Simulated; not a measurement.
# Ta3H: what a guessed cell relaxes into, part 2 of 3

Aim: relax a trial structure of Ta3H and see where it ends.

DFT PBE, scalar-relativistic, plane waves, PAW. The steps go on from the part before.

**4. Coarse relaxation, continued**

The end of the coarse run is made exact in the group found at a tolerance of 0.06 Å and reduced to its primitive cell.

Input file input.yaml:

```yaml
crystal:
  lattice:
    - [4.592318767, 0.0, 0.0]
    - [-2.2961593835, 3.9770647145, 0.0]
    - [0.0, 0.0, 3.3902242499]
  atoms:
    - { symbol: Ta, position: [0.3333333333, 0.6666666667, 0.0] }
    - { symbol: Ta, position: [0.6666666667, 0.3333333333, 0.0] }
    - { symbol: Ta, position: [0.0, 0.0, 0.5] }
    - { symbol: H, position: [0.0, 0.0, 0.0] }
basis:
  ecutwfc: 420
kpoints:
  mp_grid: { grid: [6, 6, 6] }
hamiltonian:
  xc: pbe
scf:
  occupations: { method: gaussian, width: 0.1 }
  lower_state_search: "off"
output:
  forces: true
  stress: true
  eigenvalues: true
relax:
  adjacent_minimum: "off"
  f_tol: 0.04
  max_steps: 70
  cell: { stress_tol: 0.4 }
```

On the command line:

```sh
> dft run input.yaml --threads 1 --pin off --max-ram 2560MiB --backend cpu --events-out ev --progress --plain --runs-dir out
```

Standard output, cut to the lines that bear on the results:

```text
Warning: RAYON_NUM_THREADS=1 ignored (pool sized by the plan → 1); use --threads N
[...]
Pseudopotentials: kind: paw
Pseudopotential: Ta, paw, valence charge 13, recommended cutoff 420 eV (normal), Ta.paw
Pseudopotential: H, paw, valence charge 1, recommended cutoff 420 eV (normal), H.paw
Functional definition: PBE
[...]
Crystal: 4 atoms, lattice volume = 61.919 Å³
[...]
  cell:  # Å, volume = 62.0386 Å³
    - [4.602614807465639, 0.0, 0.0]
    - [-2.3013074037328196, 3.9859813470996666, 0.0]
    - [0.0, 0.0, 3.381599410755515]
  atoms:
    - { symbol: Ta, position: [0.33333333333333326, 0.6666666666666666, 0.0] }
    - { symbol: Ta, position: [0.6666666666666667, 0.33333333333333326, 0.0] }
    - { symbol: Ta, position: [4.1938071856560193e-35, 0.0, 0.49999999999999994] }
    - { symbol: H, position: [4.1938071856560193e-35, 0.0, 0.0] }
```

It took 9.1 s on 1 thread of Arm Neoverse V1, shared host; peak memory 0.34 GiB.

Relaxation path:

```
step  energy from step 1 (eV/cell)  largest force component (eV/Å)  pressure (GPa)  volume (Å³)
   1                        0.0000                          0.0000            0.03        61.92
   2                       -0.0002                          0.0000           -0.28        62.04
   3                       -0.0003                          0.0000           -0.28        62.04
```

Step 1 is the start. Step 3 repeats the geometry before it on a plane-wave basis chosen anew for that cell, so its energy need not be comparable with the rows above.

|  | before | after | change |
| --- | --- | --- | --- |
| a (Å) | 4.592 | 4.603 | +0.2 % |
| b (Å) | 4.592 | 4.603 | +0.2 % |
| c (Å) | 3.390 | 3.382 | -0.3 % |
| volume (Å³/atom) | 15.48 | 15.51 | +0.2 % |
| shortest distance (Å) | 1.695 | 1.691 | -0.3 % |
| space group (0.01 Å) | P6/mmm | P6/mmm | same |

Forces and stress were held to the start's 24 operations: a distortion of lower symmetry was not tested.

**5. Relaxation on the finer mesh**

The end of the coarse run is made exact in the group found at a tolerance of 0.06 Å and reduced to its primitive cell.

Input file input.yaml:

```yaml
crystal:
  lattice:
    - [4.6026148075, 0.0, 0.0]
    - [-2.3013074037, 3.9859813471, 0.0]
    - [0.0, 0.0, 3.3815994108]
  atoms:
    - { symbol: Ta, position: [0.3333333333, 0.6666666667, 0.0] }
    - { symbol: Ta, position: [0.6666666667, 0.3333333333, 0.0] }
    - { symbol: Ta, position: [0.0, 0.0, 0.5] }
    - { symbol: H, position: [0.0, 0.0, 0.0] }
basis:
  ecutwfc: 420
kpoints:
  mp_grid: { grid: [12, 12, 14] }
hamiltonian:
  xc: pbe
scf:
  occupations: { method: gaussian, width: 0.1 }
output:
  forces: true
  stress: true
  eigenvalues: true
  write_density: true
  write_potential: true
  elf: true
  volumetric_format: npy
relax:
  adjacent_minimum: "off"
  f_tol: 0.01
  max_steps: 80
  cell: { stress_tol: 0.05 }
```

On the command line:

```sh
> dft run input.yaml --threads 1 --pin off --max-ram 2560MiB --backend cpu --events-out ev --progress --plain --runs-dir out
```

Standard output:

```text
Warning: RAYON_NUM_THREADS=1 ignored (pool sized by the plan → 1); use --threads N
[... 9 set-up lines as earlier in the session ...]
Crystal: 4 atoms, lattice volume = 62.039 Å³
Basis set: ecut = 420 eV, 1229 PW (Γ), exchange–correlation on 64×64×48 points (8 copies of the dense FFT grid, shifted against one another)
Bands: 24, of which v1, the nominal top of the filled ones, is band 20 counted from 1 (19 counted from 0)
[... 2 set-up lines as earlier in the session ...]
k-points: 152 of 2016
[... 8 set-up lines as earlier in the session ...]
SCF iter   1: F=—  HF=-29809.504496 eV  |F-HF|=—  |Δ(HF+E_count)|=         —  Δρ=1.49e-2  dr2=2.86e-1  ethr=1.77e-3  ⟨swp⟩=5.3  Hψ=33838  notcnv=0  defer=2
automatic band count: the SCF goes on with 28 bands, as 24 were too few: the levels above may hold too much charge
preconditioner: auto → Kerker (q_TF=auto, 2.536 Å⁻¹)  [metal: Δε(μ)=0.008 eV  Ē_g=5.341 eV  σ=0.100 eV  W_gap=0.04  n_scr=20 (ndim 8)  ℏωp=18.9 eV  f_vac=0.000  D(μ)=5.92/eV (n_scr^D=70)]
SCF iter   2: F=—  HF=-29809.456202 eV  |F-HF|=—  |Δ(HF+E_count)|=   4.83e-2  Δρ=9.06e-3  dr2=1.22e-1  ethr=7.14e-4  ⟨swp⟩=1.0  Hψ=5472  notcnv=0  defer=2
SCF iter   3: F=—  HF=-29809.423220 eV  |F-HF|=—  |Δ(HF+E_count)|=   3.30e-2  Δρ=1.46e-3  dr2=1.17e-3  ethr=3.06e-4  ⟨swp⟩=2.0  Hψ=5780  notcnv=0  defer=2
SCF iter   4: F=—  HF=-29809.423026 eV  |F-HF|=—  |Δ(HF+E_count)|=   1.94e-4  Δρ=3.12e-4  dr2=5.57e-5  ethr=2.93e-6  ⟨swp⟩=2.4  Hψ=6856  notcnv=0  defer=194
SCF iter   5: F=—  HF=-29809.423069 eV  |F-HF|=—  |Δ(HF+E_count)|=   4.30e-5  Δρ=5.29e-5  dr2=1.74e-6  ethr=1.39e-7  ⟨swp⟩=2.1  Hψ=5050  notcnv=0  defer=247
SCF iter   6: F=-29809.423069 eV  HF=-29809.423069 eV  |F-HF|=4.39e-9  |Δ(HF+E_count)|=   8.65e-9  Δρ=1.19e-5  dr2=6.61e-8  ethr=2.50e-10  ⟨swp⟩=13.4  Hψ=28616  notcnv=0
SCF 1 converged in 6 iterations: F = -29809.423069 eV  dr2 = 6.61e-8
relax step   1: F+E_penalty+E_count = -29809.42306932 eV  Δ(F+E_penalty+E_count) = +0.000e0 eV  max|allowed force component| = 1.665e-16 eV/Å  Δτ_max = 0.0000 Å  P = -0.310 GPa  Ω = 62.039 Å³  (6 SCF iters, dr2 threshold 1.00e-7 eV, accepted)
Crystal: 4 atoms, lattice volume = 61.728 Å³
Bands: 28, of which v1, the nominal top of the filled ones, is band 20 counted from 1 (19 counted from 0)
[... 2 set-up lines as earlier in the session ...]
iter 1 solved again at ethr=3.39e-6 eV; its pass at ethr=3.10e-3 eV (dr2=1.36e-3 eV) is discarded
SCF iter   1: F=—  HF=-29809.423722 eV  |F-HF|=—  |Δ(HF+E_count)|=         —  Δρ=1.07e-3  dr2=1.37e-3  ethr=3.39e-6  ⟨swp⟩=2.0  Hψ=19516  notcnv=0
preconditioner: auto → Kerker (q_TF=auto, 2.538 Å⁻¹)  [metal: Δε(μ)=0.002 eV  Ē_g=5.329 eV  σ=0.100 eV  W_gap=0.01  n_scr=20 (ndim 8)  ℏωp=18.9 eV  f_vac=0.000  D(μ)=6.17/eV (n_scr^D=82)]
SCF iter   2: F=—  HF=-29809.423575 eV  |F-HF|=—  |Δ(HF+E_count)|=   1.46e-4  Δρ=5.69e-4  dr2=3.99e-4  ethr=3.39e-6  ⟨swp⟩=1.0  Hψ=4263  notcnv=0
SCF iter   3: F=—  HF=-29809.423544 eV  |F-HF|=—  |Δ(HF+E_count)|=   3.09e-5  Δρ=8.74e-5  dr2=8.82e-6  ethr=9.98e-7  ⟨swp⟩=1.7  Hψ=4526  notcnv=0
iter 4 did not close the SCF: its close was put off for the readings that it lacked (scf_convergence_deferred on its scf_iter line)
SCF iter   4: F=-29809.423541 eV  HF=-29809.423541 eV  |F-HF|=4.25e-8  |Δ(HF+E_count)|=   2.81e-6  Δρ=2.28e-5  dr2=1.81e-7  ethr=2.21e-8  ⟨swp⟩=2.0  Hψ=5105  notcnv=0
iter 5 did not close the SCF: its close was put off for the readings that it lacked (scf_convergence_deferred on its scf_iter line)
SCF iter   5: F=-29809.423541 eV  HF=-29809.423541 eV  |F-HF|=2.16e-9  |Δ(HF+E_count)|=   1.97e-8  Δρ=6.00e-6  dr2=1.49e-8  ethr=4.52e-10  ⟨swp⟩=2.3  Hψ=6169  notcnv=0
SCF iter   6: F=-29809.423541 eV  HF=-29809.423541 eV  |F-HF|=1.42e-10  |Δ(HF+E_count)|=  9.46e-10  Δρ=8.46e-7  dr2=3.87e-10  ethr=3.72e-11  ⟨swp⟩=5.7  Hψ=21569  notcnv=0
the search or the solves at the SCF's close seem to have found levels that the self-consistency loop had missed (the run counts 1). By its estimate they hold under 1e-12 electrons; where the run keeps them, the occupations were computed again with them
SCF 2 converged in 6 iterations: F = -29809.423541 eV  dr2 = 3.87e-10
relax step   2: F+E_penalty+E_count = -29809.42354147 eV  Δ(F+E_penalty+E_count) = -4.722e-4 eV  max|allowed force component| = 2.359e-16 eV/Å  Δτ_max = 0.0000 Å  P = +0.492 GPa  Ω = 61.728 Å³  energy of the carried Pulay correction = +1.565e-4 eV  (6 SCF iters, dr2 threshold 4.00e-7 eV, accepted)
Crystal: 4 atoms, lattice volume = 61.870 Å³
Basis set: ecut = 420 eV, 1253 PW (Γ), exchange–correlation on 64×64×48 points (8 copies of the dense FFT grid, shifted against one another)
iter 1 solved again at ethr=3.00e-8 eV; its pass at ethr=3.10e-3 eV (dr2=1.20e-5 eV) is discarded
SCF iter   1: F=—  HF=-29809.423723 eV  |F-HF|=—  |Δ(HF+E_count)|=         —  Δρ=1.17e-4  dr2=1.07e-5  ethr=3.00e-8  ⟨swp⟩=3.4  Hψ=21452  notcnv=0
preconditioner: auto → Kerker (q_TF=auto, 2.537 Å⁻¹)  [metal: Δε(μ)=0.004 eV  Ē_g=5.314 eV  σ=0.100 eV  W_gap=0.02  n_scr=20 (ndim 8)  ℏωp=18.9 eV  f_vac=0.000  D(μ)=6.19/eV (n_scr^D=82)]
SCF iter   2: F=—  HF=-29809.423768 eV  |F-HF|=—  |Δ(HF+E_count)|=   4.47e-5  Δρ=6.52e-5  dr2=3.51e-6  ethr=2.68e-8  ⟨swp⟩=1.8  Hψ=4383  notcnv=0
iter 3 did not close the SCF: its close was put off for the readings that it lacked (scf_convergence_deferred on its scf_iter line)
SCF iter   3: F=-29809.423767 eV  HF=-29809.423767 eV  |F-HF|=6.83e-8  |Δ(HF+E_count)|=   8.29e-7  Δρ=1.07e-5  dr2=1.19e-7  ethr=8.79e-9  ⟨swp⟩=2.0  Hψ=5307  notcnv=0
iter 4 did not close the SCF: its close was put off for the readings that it lacked (scf_convergence_deferred on its scf_iter line)
SCF iter   4: F=-29809.423767 eV  HF=-29809.423767 eV  |F-HF|=1.06e-9  |Δ(HF+E_count)|=   3.20e-8  Δρ=2.99e-6  dr2=3.81e-9  ethr=2.98e-10  ⟨swp⟩=2.0  Hψ=5417  notcnv=0
iter 5 did not close the SCF: its close was put off for the readings that it lacked (scf_convergence_deferred on its scf_iter line)
SCF iter   5: F=-29809.423767 eV  HF=-29809.423767 eV  |F-HF|=5.46e-11  |Δ(HF+E_count)|=  1.53e-10  Δρ=6.44e-7  dr2=1.89e-10  ethr=9.53e-12  ⟨swp⟩=1.2  Hψ=4318  notcnv=0
SCF iter   6: F=-29809.423767 eV  HF=-29809.423767 eV  |F-HF|=1.09e-11  |Δ(HF+E_count)|=  1.82e-11  Δρ=9.63e-8  dr2=4.02e-12  ethr=1.00e-12  ⟨swp⟩=5.1  Hψ=18635  notcnv=0
SCF 3 converged in 6 iterations: F = -29809.423767 eV  dr2 = 4.02e-12
relax step   3: F+E_penalty+E_count = -29809.42376723 eV  Δ(F+E_penalty+E_count) = -2.258e-4 eV  max|allowed force component| = 6.939e-17 eV/Å  Δτ_max = 0.0000 Å  P = +0.129 GPa  Ω = 61.870 Å³  energy of the carried Pulay correction = +7.706e-5 eV  (6 SCF iters, dr2 threshold 4.00e-7 eV, accepted)
Crystal: 4 atoms, lattice volume = 61.923 Å³
iter 1 solved again at ethr=9.31e-7 eV; its pass at ethr=3.10e-3 eV (dr2=3.72e-4 eV) is discarded
SCF iter   1: F=—  HF=-29809.423844 eV  |F-HF|=—  |Δ(HF+E_count)|=         —  Δρ=5.48e-4  dr2=3.86e-4  ethr=9.31e-7  ⟨swp⟩=2.0  Hψ=18960  notcnv=0
preconditioner: auto → Kerker (q_TF=auto, 2.537 Å⁻¹)  [metal: Δε(μ)=0.003 eV  Ē_g=5.310 eV  σ=0.100 eV  W_gap=0.02  n_scr=20 (ndim 8)  ℏωp=18.9 eV  f_vac=0.000  D(μ)=6.10/eV (n_scr^D=82)]
SCF iter   2: F=—  HF=-29809.423805 eV  |F-HF|=—  |Δ(HF+E_count)|=   3.96e-5  Δρ=2.89e-4  dr2=1.04e-4  ethr=9.31e-7  ⟨swp⟩=1.0  Hψ=4256  notcnv=0
SCF iter   3: F=—  HF=-29809.423833 eV  |F-HF|=—  |Δ(HF+E_count)|=   2.83e-5  Δρ=4.72e-5  dr2=2.03e-6  ethr=2.61e-7  ⟨swp⟩=1.2  Hψ=4307  notcnv=0
iter 4 did not close the SCF: its close was put off for the readings that it lacked (scf_convergence_deferred on its scf_iter line)
SCF iter   4: F=-29809.423832 eV  HF=-29809.423832 eV  |F-HF|=7.71e-10  |Δ(HF+E_count)|=   6.56e-7  Δρ=9.54e-6  dr2=3.44e-8  ethr=5.08e-9  ⟨swp⟩=2.0  Hψ=4992  notcnv=0
iter 5 did not close the SCF: its close was put off for the readings that it lacked (scf_convergence_deferred on its scf_iter line)
SCF iter   5: F=-29809.423832 eV  HF=-29809.423832 eV  |F-HF|=3.60e-10  |Δ(HF+E_count)|=   1.21e-9  Δρ=1.89e-6  dr2=1.82e-9  ethr=8.59e-11  ⟨swp⟩=1.9  Hψ=4764  notcnv=0
SCF iter   6: F=-29809.423832 eV  HF=-29809.423832 eV  |F-HF|=1.09e-11  |Δ(HF+E_count)|=  2.55e-11  Δρ=2.72e-7  dr2=3.61e-11  ethr=4.56e-12  ⟨swp⟩=5.4  Hψ=20182  notcnv=0
SCF 4 converged in 6 iterations: F = -29809.423832 eV  dr2 = 3.61e-11
relax step   4: F+E_penalty+E_count = -29809.42383220 eV  Δ(F+E_penalty+E_count) = -6.497e-5 eV  max|allowed force component| = 2.128e-16 eV/Å  Δτ_max = 0.0000 Å  P = -0.000 GPa  Ω = 61.923 Å³  energy of the carried Pulay correction = +3.861e-5 eV  (6 SCF iters, dr2 threshold 1.18e-7 eV, accepted)
Initial wavefunctions: pseudopotential atomic-orbital guess (no wavefunctions were taken with the density)
iter 1 solved again at ethr=3.90e-8 eV; its pass at ethr=3.10e-3 eV (dr2=1.56e-5 eV) is discarded
SCF iter   1: F=—  HF=-29809.423760 eV  |F-HF|=—  |Δ(HF+E_count)|=         —  Δρ=2.89e-5  dr2=1.92e-8  ethr=3.90e-8  ⟨swp⟩=3.7  Hψ=28117  notcnv=0
preconditioner: auto → Kerker (q_TF=auto, 2.537 Å⁻¹)  [metal: Δε(μ)=0.003 eV  Ē_g=5.309 eV  σ=0.100 eV  W_gap=0.02  n_scr=20 (ndim 8)  ℏωp=18.9 eV  f_vac=0.000  D(μ)=6.11/eV (n_scr^D=82)]
SCF iter   2: F=—  HF=-29809.423804 eV  |F-HF|=—  |Δ(HF+E_count)|=   4.41e-5  Δρ=1.49e-5  dr2=4.98e-9  ethr=4.81e-11  ⟨swp⟩=2.9  Hψ=8111  notcnv=0
SCF iter   3: F=—  HF=-29809.423804 eV  |F-HF|=—  |Δ(HF+E_count)|=   2.40e-7  Δρ=4.92e-6  dr2=5.84e-10  ethr=1.24e-11  ⟨swp⟩=2.0  Hψ=4442  notcnv=0
iter 4 did not close the SCF: its close was put off for the readings that it lacked (scf_convergence_deferred on its scf_iter line)
SCF iter   4: F=-29809.423804 eV  HF=-29809.423804 eV  |F-HF|=1.46e-11  |Δ(HF+E_count)|=   2.84e-8  Δρ=9.87e-8  dr2=2.31e-12  ethr=1.46e-12  ⟨swp⟩=2.2  Hψ=5480  notcnv=0
iter 5 did not close the SCF: its close was put off for the readings that it lacked (scf_convergence_deferred on its scf_iter line)
SCF iter   5: F=-29809.423804 eV  HF=-29809.423804 eV  |F-HF|=7.28e-12  |Δ(HF+E_count)|=  1.46e-11  Δρ=2.57e-8  dr2=2.05e-13  ethr=1.00e-12  ⟨swp⟩=1.0  Hψ=4256  notcnv=0
iter 6 did not close the SCF: its close was put off for the readings that it lacked (scf_convergence_deferred on its scf_iter line)
SCF iter   6: F=-29809.423804 eV  HF=-29809.423804 eV  |F-HF|=1.46e-11  |Δ(HF+E_count)|=    0.00e0  Δρ=1.19e-8  dr2=5.38e-14  ethr=1.00e-12  ⟨swp⟩=1.0  Hψ=4256  notcnv=0
iter 7 did not close the SCF: its close was put off for the readings that it lacked (scf_convergence_deferred on its scf_iter line)
SCF iter   7: F=-29809.423804 eV  HF=-29809.423804 eV  |F-HF|=7.28e-12  |Δ(HF+E_count)|=  1.46e-11  Δρ=5.35e-9  dr2=6.68e-15  ethr=1.00e-12  ⟨swp⟩=1.0  Hψ=4256  notcnv=0
SCF iter   8: F=-29809.423804 eV  HF=-29809.423804 eV  |F-HF|=3.64e-12  |Δ(HF+E_count)|=  1.46e-11  Δρ=3.02e-9  dr2=2.66e-15  ethr=1.00e-12  ⟨swp⟩=2.8  Hψ=10689  notcnv=0
SCF 5 converged in 8 iterations: F = -29809.423804 eV  dr2 = 2.66e-15
relax step   5: F+E_penalty+E_count = -29809.42380435 eV  Δ(F+E_penalty+E_count) = +2.785e-5 eV  max|allowed force component| = 2.174e-16 eV/Å  Δτ_max = 0.0000 Å  P = -0.001 GPa  Ω = 61.923 Å³  stress off target by 1.81e-3 GPa  SCF on the basis re-selected at this cell (its energy is not comparable with the rows above)  (8 SCF iters)
basis re-selected at this cell: Δ(F+E_penalty+E_count) = +2.785e-5 eV, ΔP = -0.000 GPa vs the last step (what re-selecting the basis moved, of the pressure what is left beyond the Pulay correction that the steps carried, after the strain that the cell walked since its last selection, with what the two solves' SCF thresholds leave and, on support functions, any second-order correction that the steps lacked; it is no measure of the basis error at this ecutwfc). This SCF's stress stands 1.81e-3 GPa from its target on what of the cell is left free (relax.cell.stress_tol is 5.00e-2 GPa) and its largest allowed force component is 2.17e-16 eV/Å (relax.f_tol is 1.00e-2 eV/Å): within both
SCF converged after 8 iterations
Free energy (F): -29809.423804 eV
Harris-Foulkes:  -29809.423804 eV  (|F-HF|=3.64e-12)
Internal energy: -29809.393269 eV  (E = F + TS)
E sigma→0 (E₀):  -29809.408537 eV
Entropy (-TS):   -0.030535 eV (-7.634 meV/atom)
Fermi energy:    16.752422 eV
--- Per-component energies (eV) ---
  E_band       = -399.352553
  E_kinetic    = 1111.325245
  E_local      = -1925.522987  (includes V_loc(G=0)·N_el)
  E_nonlocal   = 46.879920
  E_hartree    = 664.608281
  E_xc         = -662.841215
  E_vxc        = -621.795428  (∫ρ·V_xc dr)
  E_paw        = -25190.457788  (= ΣΔE_a)
  E_vpaw       = -339.454976  (= ΣTr[D̂ρ^β])
  E_aug_tail   = -0.000887  (compensation charges beyond the density's cutoff)
  E_ewald      = -3853.383836
  E_smearing   = -0.030535  (= −TS)
  E_closure    = 0.000000  (closes the sum)
  Σ components = -29809.423804   (vs F -29809.423804, Δ=0.00e0)
--- Forces (eV/Å), atoms counted from 1 ---
  atom   1  Ta    -0.00000000     0.00000000     0.00000000
  atom   2  Ta    -0.00000000    -0.00000000     0.00000000
  atom   3  Ta     0.00000000     0.00000000     0.00000000
  atom   4  H     -0.00000000     0.00000000     0.00000000
  max |Σ_I F_I| component: 3.70e-17 eV/Å
--- Stress (GPa, compression-positive) ---
       -0.000313       0.000000       0.000000
        0.000000      -0.000313       0.000000
        0.000000       0.000000      -0.001813
  P = ⅓ Tr σ = -0.0008 GPa (-0.008 kbar)
--- Band table (eV; the first three rows and the last of 152) ---
  k-point 0: bands = ["-51.1424", "-50.9881", "-50.8150", "-17.9438", "-17.9438", "-17.7595", "-17.6961", "-17.6961", "-17.4414", "-17.2859", "-16.9097", "-16.9097", "6.9648", "10.9367", "15.3995", "15.3995", "15.6488", "15.6488", "15.8998", "16.4034", "17.2066", "17.2066", "17.2487", "17.2487", "18.0218", "18.0218", "22.1744", "22.1744"]
  k-point 1: bands = ["-51.1417", "-50.9881", "-50.8148", "-17.9428", "-17.9428", "-17.7696", "-17.6927", "-17.6927", "-17.4556", "-17.2931", "-16.9118", "-16.9118", "7.0891", "11.0507", "15.2493", "15.2493", "15.4305", "15.4305", "15.9341", "16.5478", "17.3087", "17.3087", "17.3230", "17.3230", "18.2215", "18.2215", "22.1133", "22.1133"]
  k-point 2: bands = ["-51.1396", "-50.9882", "-50.8140", "-17.9400", "-17.9400", "-17.7982", "-17.6830", "-17.6830", "-17.4947", "-17.3132", "-16.9180", "-16.9180", "7.4508", "11.3833", "14.9071", "14.9071", "14.9716", "14.9716", "16.0249", "16.9767", "17.3839", "17.3839", "17.5622", "17.5622", "18.7262", "18.7262", "21.9762", "21.9762"]
  k-point 151: bands = ["-51.1271", "-50.8999", "-50.8999", "-18.2551", "-17.7653", "-17.7653", "-17.7581", "-17.4486", "-17.4486", "-17.4274", "-17.4274", "-16.8157", "11.6545", "12.5813", "13.6701", "13.6701", "14.8682", "14.8682", "16.2388", "16.2388", "16.3162", "16.9724", "16.9724", "19.4794", "20.0715", "21.0932", "21.0932", "22.0851"]
--- Relaxed structure (4 steps of the walk, 4 accepted, 1 SCFs on fresh bases) ---
  F+E_penalty+E_count = -29809.42380435 eV   max|allowed force component| = 2.174e-16 eV/Å   (the final SCF, on the basis selected at the relaxed cell)
  cell:  # Å, volume = 61.9233 Å³
    - [4.609814465457433, -2.8912650008195374e-11, 0.0]
    - [-2.3049072327036773, 3.992216433833576, 0.0]
    - [0.0, 0.0, 3.3647803091928226]
  atoms:
    - { symbol: Ta, position: [0.33333333333333337, 0.6666666666666666, 0.0] }
    - { symbol: Ta, position: [0.6666666666666667, 0.33333333333333326, 0.0] }
    - { symbol: Ta, position: [-1.1934852762100112e-35, 4.026465456102003e-36, 0.4999999999999999] }
    - { symbol: H, position: [-1.1934852762100112e-35, 4.026465456102003e-36, 0.0] }
```

Run time: 71 s. Hardware: 1 thread of Arm Neoverse V1, shared host; peak memory 0.48 GiB.

Relaxation path:

```
step  E - E(step 1) (eV/cell)  largest force component (eV/Å)  pressure (GPa)  volume (Å³)
   1                   0.0000                          0.0000           -0.31        62.04
   2                  -0.0005                          0.0000            0.49        61.73
   3                  -0.0007                          0.0000            0.13        61.87
   4                  -0.0008                          0.0000            0.00        61.92
   5                  -0.0007                          0.0000            0.00        61.92
```

Step 1 is the start. Step 5 repeats the geometry before it on a plane-wave basis chosen anew for that cell, so its energy need not be comparable with the rows above.

|  | before | after | change |
| --- | --- | --- | --- |
| a (Å) | 4.603 | 4.610 | +0.2 % |
| b (Å) | 4.603 | 4.610 | +0.2 % |
| c (Å) | 3.382 | 3.365 | -0.5 % |
| volume (Å³/atom) | 15.51 | 15.48 | -0.2 % |
| shortest distance (Å) | 1.691 | 1.682 | -0.5 % |
| space group (0.01 Å) | P6/mmm | P6/mmm | same |

The run keeps the 24 symmetry operations of the start, so it could not have lowered the symmetry.

Density in a lattice plane of the grid's cell (edges 4.61 and 4.61 Å, at 0.000 of the third edge), which holds Ta and H.

Ten even steps from '0' (0.22 e/Å³) to '9' (4.51 e/Å³):
```
210000000000000000000012
100000000111100000000011
000000012444310000000000
000000247887520000000000
000002699999620000000000
000026998898520000000000
000148987897310000000000
000259999974100000000000
001258998631000011221100
001245654210001245654210
000112211000013689985210
000000000000147999995200
000000000001379878984100
000000000002589889962000
000000000002699999620000
000000000002578874200000
000000000001344421000000
111000000000111100000000
221000000000000000000001
431000000000000000000013
```
Columns run along the first of these edges and rows up along the second, over one cell in 24 and 20 even steps from the bottom left corner. Atoms in the plane (fractional): Ta at (0.33, 0.67), Ta at (0.67, 0.33), H at (1.00, 0.00).

ELF in the same plane.

Ten even steps from '0' (0.05) to '9' (0.99):
```
997533322222222233335899
875322222333321122235789
543211134566532112235666
332112466666642112333444
332125764356752123332223
332246630046641233322223
322366400156522332211123
322466423565322222111122
222466666653222223443222
222466766422222466766422
222234432222235666666422
322111122222356532466422
332111223322565100466322
332222333214664003664223
332223332125765346752123
344433321124666666421123
566653221123566543111234
898753222112333322222357
999853333222222222333579
999743333322222333334799
```
Columns run along the first of these edges and rows up along the second, over one cell in 24 and 20 even steps from the bottom left corner. Atoms in the plane (fractional): Ta at (0.33, 0.67), Ta at (0.67, 0.33), H at (1.00, 0.00).

Both are smooth fields of the valence electrons: close to the nuclei they are not physical.

Outside the cores ELF peaks at 0.99 at H; 0.51 between the atoms, 1.8 Å from Ta.

(Part 2 of 3 ends here.)
